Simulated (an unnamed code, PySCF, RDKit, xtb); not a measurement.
# CH3AuS: a search for the lowest isomer, part 2 of 2

Task: start from the formula CH3AuS, draw up candidate structures, narrow them down in stages, and characterise the one that lies lowest at 298.15 K.

xtb, the unnamed code and PySCF; isolated molecules. The steps go on from the part before.

## 12. Density, orbitals and dipole (PBE0/def2-TZVPD)

The input, input.yaml:

```yaml
crystal:
  periodic: [false, false, false]
  atoms:
    - symbol: C
      position_ang: [0.988375, 0.348539, -1.578522]
    - symbol: Au
      position_ang: [3.334971, -0.188792, 0.608042]
    - symbol: S
      position_ang: [1.972339, -1.083321, -1.000889]
    - symbol: H
      position_ang: [0.370540, 0.776366, -0.777703]
    - symbol: H
      position_ang: [1.616871, 1.127765, -2.030056]
    - symbol: H
      position_ang: [0.323081, -0.061290, -2.355550]
basis:
  gaussian: {orbitals: def2-TZVPD}
hamiltonian: {xc: {name: PBE0}}
output: {forces: true, orbitals: {seedname: orbitals}}
```

On the command line:

```bash
$ dft run input.yaml --threads 1 --pin off --max-ram 2610MiB --events-out events.jsonl --progress --plain --runs-dir runs
```

The log of the run, shortened:

```text
Warning: RAYON_NUM_THREADS=1 ignored (pool sized by the plan → 1); use --threads N
Functional definition: PBE0
  name "PBE0"
[...]
1053 factors; their error is unknown
[...]
mean field -15610.65775303 eV, -573.6810911402 hartree, gradient 2.3e-5 eV, S^2 0.000000; 0 other end points of the search recorded, 0 dependent functions left out
[...]
reference -15610.65779070 eV, -573.6810925244 hartree; 22, 22 occupied and 131, 131 virtual orbitals, 1053 factors
Total energy: -15610.65779070 eV, -573.6810925244 hartree
Atom 0 at     0.988375     0.348539    -1.578522 Å, force     0.022404    -0.042231     0.010897 eV/Å
Atom 1 at     3.334971    -0.188792     0.608042 Å, force    -0.396705    -0.258471    -0.467978 eV/Å
Atom 2 at     1.972339    -1.083321    -1.000889 Å, force     0.156145     0.617045     0.328878 eV/Å
Atom 3 at     0.370540     0.776366    -0.777703 Å, force     0.192481    -0.155734    -0.216264 eV/Å
Atom 4 at     1.616871     1.127765    -2.030056 Å, force    -0.157602    -0.254816     0.135861 eV/Å
Atom 5 at     0.323081    -0.061290    -2.355550 Å, force     0.183277     0.094207     0.208606 eV/Å
Dipole moment:     0.102777     0.398187     0.214376 e Å
```

It took 8.4 s on 1 thread of Intel Xeon at 2.50GHz (Skylake/Cascade Lake), shared host.

## 13. Frequencies after a tight-binding relaxation (GFN2-xTB)

The input, start.xyz:

```xyz
6
c790a
C      0.988375     0.348539    -1.578522
Au     3.334971    -0.188792     0.608042
S      1.972339    -1.083321    -1.000889
H      0.370540     0.776366    -0.777703
H      1.616871     1.127765    -2.030056
H      0.323081    -0.061290    -2.355550
```

On the command line:

```bash
$ xtb start.xyz --gfn 2 --ohess tight
```

The log of the run, shortened:

```text
* xtb version 6.7.1
[...]
          :  # basis functions                  27          :
[...]
          :  # electrons                        24          :
[...]
          :  Hamiltonian                  GFN2-xTB          :
[...]
          :  net charge                          0          :
          :  unpaired electrons                  0          :
[...]
   *** convergence criteria satisfied after 10 iterations ***
[...]
   *** GEOMETRY OPTIMIZATION CONVERGED AFTER 6 ITERATIONS ***
[...]
   *** convergence criteria satisfied after 3 iterations ***
[...]
         ::                     SUMMARY                     ::
         :::::::::::::::::::::::::::::::::::::::::::::::::::::
         :: total energy             -10.780349730685 Eh    ::
         :: gradient norm              0.000380460316 Eh/a0 ::
         :: HOMO-LUMO gap              2.663924456006 eV    ::
         ::.................................................::
         :: SCC energy               -10.843587495457 Eh    ::
         :: -> isotropic ES            0.016160170620 Eh    ::
         :: -> anisotropic ES          0.001495726615 Eh    ::
         :: -> anisotropic XC          0.005466390331 Eh    ::
         :: -> dispersion             -0.003438950964 Eh    ::
         :: repulsion energy           0.063237764772 Eh    ::
         :: add. restraining           0.000000000000 Eh    ::
         :: total charge               0.000000000000 e     ::
         :::::::::::::::::::::::::::::::::::::::::::::::::::::
[...]
        12        2.0000           -0.3493230              -9.5056 (HOMO)
        13                         -0.2514255              -6.8416 (LUMO)
[...]
     #   Z          covCN         q      C6AA      α(0)
     1   6 C        3.745    -0.032    21.209     6.569
     2  79 Au       0.959     0.270   272.948    31.656
     3  16 S        1.928    -0.373   157.453    21.119
     4   1 H        0.925     0.039     2.467     2.456
     5   1 H        0.925     0.039     2.467     2.456
     6   1 H        0.925     0.057     2.229     2.335
[...]
          | TOTAL ENERGY              -10.780349730685 Eh   |
          | TOTAL ENTHALPY            -10.736881498081 Eh   |
          | TOTAL FREE ENERGY         -10.772630385285 Eh   |
          | GRADIENT NORM               0.000380413716 Eh/α |
[...]
```

## 14. Electronic excitations (TD-B3LYP/def2-SVPD)

An in-house driver calls PySCF's response routines at TD-B3LYP/def2-SVPD; it has no typed input.

The log of the run:

```text
coarse grid: 27848 points
cycle   1  E = -572.3981443258  dE = -1.035e+01  |g| = 2.035e+00  |ddm| = 1.054e+01
cycle   2  E = -541.5894853627  dE =  3.081e+01  |g| = 5.860e+00  |ddm| = 4.329e+01
cycle   3  E = -572.9633823931  dE = -3.137e+01  |g| = 1.376e+00  |ddm| = 4.304e+01
cycle   4  E = -573.5929759874  dE = -6.296e-01  |g| = 8.365e-01  |ddm| = 3.023e+00
cycle   5  E = -573.7449745484  dE = -1.520e-01  |g| = 2.030e-01  |ddm| = 1.300e+00
cycle   6  E = -573.7593495403  dE = -1.437e-02  |g| = 6.570e-02  |ddm| = 3.836e-01
cycle   7  E = -573.7602507262  dE = -9.012e-04  |g| = 3.275e-02  |ddm| = 1.297e-01
cycle   8  E = -573.7604625404  dE = -2.118e-04  |g| = 1.210e-02  |ddm| = 4.677e-02
cycle   9  E = -573.7605038540  dE = -4.131e-05  |g| = 3.314e-03  |ddm| = 1.853e-02
cycle  10  E = -573.7605062167  dE = -2.363e-06  |g| = 1.164e-03  |ddm| = 4.060e-03
final grid: 54664 points
cycle  11  E = -573.7605352487  dE =  1.137e-06  |g| = 2.353e-03  |ddm| = 5.501e-03
cycle  12  E = -573.7605299617  dE =  5.287e-06  |g| = 4.887e-03  |ddm| = 1.050e-02
cycle  13  E = -573.7605367970  dE = -6.835e-06  |g| = 2.020e-04  |ddm| = 7.241e-03
cycle  14  E = -573.7605368071  dE = -1.006e-08  |g| = 2.503e-05  |ddm| = 2.650e-04
cycle  15  E = -573.7605368072  dE = -1.583e-10  |g| = 7.466e-06  |ddm| = 3.582e-05
converged SCF energy = -573.7605368072

Static polarisability (au): isotropic 71.447, principal 54.561 60.870 98.909

Singlet excitations
state   eV       nm        f      main configurations
  1   1.7868    693.9   0.00307   H->L 1.00
  2   3.1097    398.7   0.08602   H-1->L 0.92
  3   3.6115    343.3   0.00001   H-3->L 1.00
  4   3.6131    343.2   0.00062   H-2->L 0.99
  5   3.9561    313.4   0.00987   H-4->L 0.94
  6   4.6222    268.2   0.00235   H-5->L 0.92
  7   4.7176    262.8   0.00003   H->L+1 0.92
  8   5.2501    236.2   0.00407   H-6->L 0.51, H->L+2 0.45

Triplet excitations (Tamm-Dancoff, eV): 1.3199 2.2703 3.3728
```

The roots found:

| excited state | energy (eV) | strength |
| --- | --- | --- |
| 1 | 1.787 | 0.0031 |
| 2 | 3.110 | 0.0860 |
| 3 | 3.611 | 0.0000 |
| 4 | 3.613 | 0.0006 |
| 5 | 3.956 | 0.0099 |
| 6 | 4.622 | 0.0024 |
| 7 | 4.718 | 0.0000 |
| 8 | 5.250 | 0.0041 |

## 15. The cation at the same geometry (PBE0/def2-TZVPD)

The input, input.yaml:

```yaml
crystal:
  periodic: [false, false, false]
  atoms:
    - {symbol: C, position_ang: [0.988375, 0.348539, -1.578522]}
    - {symbol: Au, position_ang: [3.334971, -0.188792, 0.608042]}
    - {symbol: S, position_ang: [1.972339, -1.083321, -1.000889]}
    - {symbol: H, position_ang: [0.370540, 0.776366, -0.777703]}
    - {symbol: H, position_ang: [1.616871, 1.127765, -2.030056]}
    - {symbol: H, position_ang: [0.323081, -0.061290, -2.355550]}
basis:
  gaussian: {orbitals: def2-TZVPD}
total_charge: 1
magnetization: {spin_polarized: true, initial_magnetization: 1}
hamiltonian: {xc: {name: PBE0}}
```

On the command line:

```bash
$ dft run input.yaml --threads 1 --pin off --max-ram 2610MiB --events-out events.jsonl --progress --plain --runs-dir runs
```

The log of the run:

```text
Warning: RAYON_NUM_THREADS=1 ignored (pool sized by the plan → 1); use --threads N
[... 2 set-up lines as earlier in the session ...]
  parameter a = 0.25
  parameter kappa = 0.804
  parameter beta = 0.06672455060314922
  exchange = (1 - a)*pbe_x(kappa = kappa, mu = beta*pi^2/3) + a*exact_x
  correlation = pbe_c(beta = beta)
1053 factors; their error is unknown
mean field evaluation 1: about -15593.5595 eV, gradient 4.7e1 eV
mean field evaluation 2: about -15585.3901 eV, gradient 6.3e1 eV
mean field evaluation 4: about -15602.2127 eV, gradient 4.2e0 eV
mean field evaluation 8: about -15602.3060 eV, gradient 1.6e-1 eV
mean field evaluation 16: about -15602.3631 eV, gradient 5.7e-4 eV
mean field -15602.36308802 eV, -573.3762678233 hartree, gradient 6.7e-5 eV, S^2 0.757182; 2 other end points of the search recorded, 0 dependent functions left out
reference -15602.36312059 eV, -573.3762690201 hartree; 22, 21 occupied and 131, 132 virtual orbitals, 1053 factors
Total energy: -15602.36312059 eV, -573.3762690201 hartree
```

Run time: 12 s. Hardware: 1 thread of Intel Xeon at 2.50GHz (Skylake/Cascade Lake), shared host.

Difference from the parent: 8.29 eV.

## 16. The anion at the same geometry (PBE0/def2-TZVPD)

input.yaml: that of step 15 with these lines changed.

```diff
@@ -11,4 +11,5 @@
   gaussian: {orbitals: def2-TZVPD}
-total_charge: 1
+scf: {lower_state_search: off}
+total_charge: -1
 magnetization: {spin_polarized: true, initial_magnetization: 1}
-hamiltonian: {xc: {name: PBE0}}
+hamiltonian: {xc: pbe0}
```

On the command line:

```bash
$ dft run input.yaml --threads 1 --pin off --max-ram 2610MiB --events-out events.jsonl --progress --plain --runs-dir runs
```

The log of the run, shortened:

```text
Warning: RAYON_NUM_THREADS=1 ignored (pool sized by the plan → 1); use --threads N
[... 2 set-up lines as earlier in the session ...]
[...]
1053 factors; their error is unknown
[...]
mean field -15611.97897206 eV, -573.7296450436 hartree, gradient 6.9e-6 eV, S^2 0.755801; 0 other end points of the search recorded, 0 dependent functions left out
reference -15611.97900941 eV, -573.7296464163 hartree; 23, 22 occupied and 130, 131 virtual orbitals, 1053 factors
Total energy: -15611.97900941 eV, -573.7296464163 hartree
Checks for a lower state left out: stability, starts, cluster_reference, orbital_swaps, neighbouring_geometries, increment
```

Run time: 7.2 s. Hardware: 1 thread of Intel Xeon at 2.50GHz (Skylake/Cascade Lake), shared host.

Parent less the species with the added electron: 1.32 eV.

## 17. The triplet at the same geometry (PBE0/def2-TZVPD)

input.yaml: that of step 16 with these lines changed.

```diff
@@ -10,6 +10,8 @@
 basis:
-  gaussian: {orbitals: def2-TZVPD}
-scf: {lower_state_search: off}
-total_charge: -1
-magnetization: {spin_polarized: true, initial_magnetization: 1}
-hamiltonian: {xc: pbe0}
+  gaussian:
+    orbitals: def2-TZVPD
+magnetization:
+  spin_polarized: true
+  initial_magnetization: 2
+hamiltonian:
+  xc: {name: PBE0}
```

On the command line:

```bash
$ dft run input.yaml --threads 1 --pin off --max-ram 2610MiB --events-out events.jsonl --progress --plain --runs-dir runs
```

The log of the run, shortened:

```text
Warning: RAYON_NUM_THREADS=1 ignored (pool sized by the plan → 1); use --threads N
[... 7 set-up lines as earlier in the session ...]
1053 factors; their error is unknown
mean field evaluation 1: about -15604.9037 eV, gradient 3.0e1 eV
mean field evaluation 2: about -15601.2200 eV, gradient 4.1e1 eV
mean field evaluation 4: about -15609.0206 eV, gradient 3.5e0 eV
mean field evaluation 8: about -15609.0830 eV, gradient 1.4e-1 eV
mean field evaluation 16: about -15609.1384 eV, gradient 1.7e-3 eV
mean field -15609.13844467 eV, -573.6252575874 hartree, gradient 3.8e-5 eV, S^2 2.011746; 2 other end points of the search recorded, 0 dependent functions left out
reference -15609.13848244 eV, -573.6252589756 hartree; 23, 21 occupied and 130, 132 virtual orbitals, 1053 factors
Total energy: -15609.13848244 eV, -573.6252589756 hartree
```

Wall time 14 s (1 thread of Intel Xeon at 2.50GHz (Skylake/Cascade Lake), shared host).

It lies 1.52 eV above the singlet.

## 18. Stability of the closed-shell solution (PBE0/def2-SVP)

The input, calc.py:

```python
# C[S][Au]
from pyscf import gto, dft

mol = gto.M(
    atom='''
C        0.988375       0.348539      -1.578522
Au       3.334971      -0.188792       0.608042
S        1.972339      -1.083321      -1.000889
H        0.370540       0.776366      -0.777703
H        1.616871       1.127765      -2.030056
H        0.323081      -0.061290      -2.355550
''',
    basis='def2-svp',
    spin=0,
    verbose=3,
    max_memory=1860,
    ecp={'Au': 'def2-svp'},
)

calc0 = dft.RKS(mol, xc='pbe0')
calc0 = calc0.density_fit(auxbasis='def2-universal-jkfit')
calc0.max_cycle = 100
calc0.grids.level = 3
calc0.kernel()
if not calc0.converged:
    calc0 = calc0.newton().run(calc0.mo_coeff, calc0.mo_occ)

e_tot = calc0.e_tot
print('E = %.10f Eh' % e_tot)
mo_i, mo_e, stable_i, stable_e = calc0.stability(internal=True, external=True, return_status=True)
print('stable: internal', stable_i, 'external', stable_e)
```

On the command line:

```bash
$ OMP_NUM_THREADS=1 python calc.py
```

The log of the run:

```text
converged SCF energy = -573.489940383855
E = -573.4899403839 Eh
<class 'pyscf.df.df_jk.DFRKS'> wavefunction is stable in the internal stability analysis
<class 'pyscf.df.df_jk.DFRKS'> wavefunction is stable in the real -> complex stability analysis
<class 'pyscf.df.df_jk.DFRKS'> wavefunction is stable in the RHF/RKS -> UHF/UKS stability analysis
stable: internal True external True
```

## 19. What came out

The summary covers parts 1 to 2.

| quantity | value |
| --- | --- |
| lowest structure found | C[S][Au], singlet, Cs |
| next finalist | S[CH2][Au], singlet, 9.9 kcal/mol higher in G |
| share at equilibrium, among the finalists | 100.0 % |
| funnel | 12 starts, 10 minima at GFN2-xTB, 8 screening runs, 3 relaxed, 3 ranked |
| harmonic wavenumbers, lowest and highest (B3LYP-D3(BJ)/def2-SVP) | 168 and 3158 cm⁻¹ |
| rotational constants, same geometry | 0.5515, 0.06726, 0.06065 cm⁻¹ |
| dipole moment (PBE0/def2-TZVPD) | 2.23 D |
| HOMO energy (PBE0/def2-TZVPD) | -6.32 eV |
| LUMO energy (PBE0/def2-TZVPD) | -3.04 eV |
| HOMO–LUMO gap (PBE0/def2-TZVPD) | 3.28 eV |
| lowest excitation (TD-B3LYP/def2-SVPD) | 1.79 eV (f = 0.003) |
| lowest triplet excitation, same level, Tamm-Dancoff | 1.32 eV |
| vertical ionisation energy | 8.29 eV |
| vertical electron affinity | 1.32 eV |
| vertical triplet less singlet | +1.52 eV |

**Reading.** The search ends on `C[S][Au]`. Among the finalists first place is clear (9.9 kcal/mol); structures outside the list aren't covered. GFN2-xTB, r2SCAN-D4/def2-SVP, B3LYP-D3(BJ)/def2-SVP, HF/def2-TZVP and MP2/def2-TZVP already put its bonding pattern lowest among the structures in one piece. A large T1 diagnostic among the finalists warns that one reference determinant may not suffice. It concerns: the winner; the finalist S[CH2][Au] (singlet); the finalist [CH2][S][AuH] ‡ (singlet). Spin-orbit coupling, which matters for elements this heavy, is left out. The search is not exhaustive (a finite list of starts, one conformer a finalist), so a lower isomer can't be ruled out. Patterns outside the rules of the enumeration were met only by chance.

‡ marks the bonded skeleton alone, with all bonds drawn single: no Lewis structure was assigned that passes a check against the bond lengths.
